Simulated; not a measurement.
# CH5InOS: the cost of one run

Method: PBE0-D4, def2-SVP first, then def2-TZVP; program: unnamed code, Gaussian basis.

105 further runs of the same task are left out: 105 set aside as unsound or not needed.

## Step 1: Starting geometry

The guess: 9 atoms, charge 0, spin multiplicity 1.

Atoms are counted from 1 here; the program's logs count them from 0.

Bond lengths: In1–O2 2.200 Å, In1–S3 2.374 Å, In1–C5 2.273 Å, O2–H6 0.959 Å, S3–H4 1.620 Å, C5–H7 1.086 Å, C5–H8 1.086 Å, C5–H9 1.087 Å. Angles: O2–In1–S3 74.0°, O2–In1–C5 112.3°, S3–In1–C5 173.7°, In1–O2–H6 165.4°, In1–S3–H4 66.3°, In1–C5–H7 110.7°, In1–C5–H8 106.2°, In1–C5–H9 107.3°, H7–C5–H8 111.1°, H7–C5–H9 110.9°, H8–C5–H9 110.5°.

Geometry (Å):

```xyz
9
CH5InOS
In   -0.5347   -0.6020    0.1221
O     0.1204    0.0748   -1.8661
S    -1.6828   -1.9654   -1.4462
H    -0.7013   -0.8726   -2.1291
C     0.4460    0.5747    1.8021
H     0.5499    0.5160   -2.6008
H    -0.0596    0.3906    2.7459
H     0.3763    1.6212    1.5198
H     1.4857    0.2626    1.8523
```

Distances that are to change: O2–H4 1.28 Å, In1–O2 2.20 Å, S3–H4 1.62 Å.

## Step 2: Relaxing the guess with the reacting distances held

hold/in.yaml

```yaml
crystal:
  periodic: [false, false, false]
  atoms:
    - {symbol: In, position_ang: [-0.534700, -0.602000, 0.122100]}
    - {symbol: O, position_ang: [0.120400, 0.074800, -1.866100]}
    - {symbol: S, position_ang: [-1.682800, -1.965400, -1.446200]}
    - {symbol: H, position_ang: [-0.701300, -0.872600, -2.129100]}
    - {symbol: C, position_ang: [0.446000, 0.574700, 1.802100]}
    - {symbol: H, position_ang: [0.549900, 0.516000, -2.600800]}
    - {symbol: H, position_ang: [-0.059600, 0.390600, 2.745900]}
    - {symbol: H, position_ang: [0.376300, 1.621200, 1.519800]}
    - {symbol: H, position_ang: [1.485700, 0.262600, 1.852300]}
basis:
  gaussian: {orbitals: def2-SVP}
hamiltonian: {xc: pbe0, dispersion: d4}
relax: {f_tol: 0.04, max_steps: 150, escape_saddle: false, constraints: [{distance: [1, 3]}, {distance: [0, 1]}, {distance: [2, 3]}]}
```

On the command line:

```sh
> dft run in.yaml --threads 4 --pin off --events-out ev --progress --plain --max-ram 9574MiB
```

**Question.** How long does this run take on 4 threads of Arm Neoverse V1, shared host?

About 18 s.
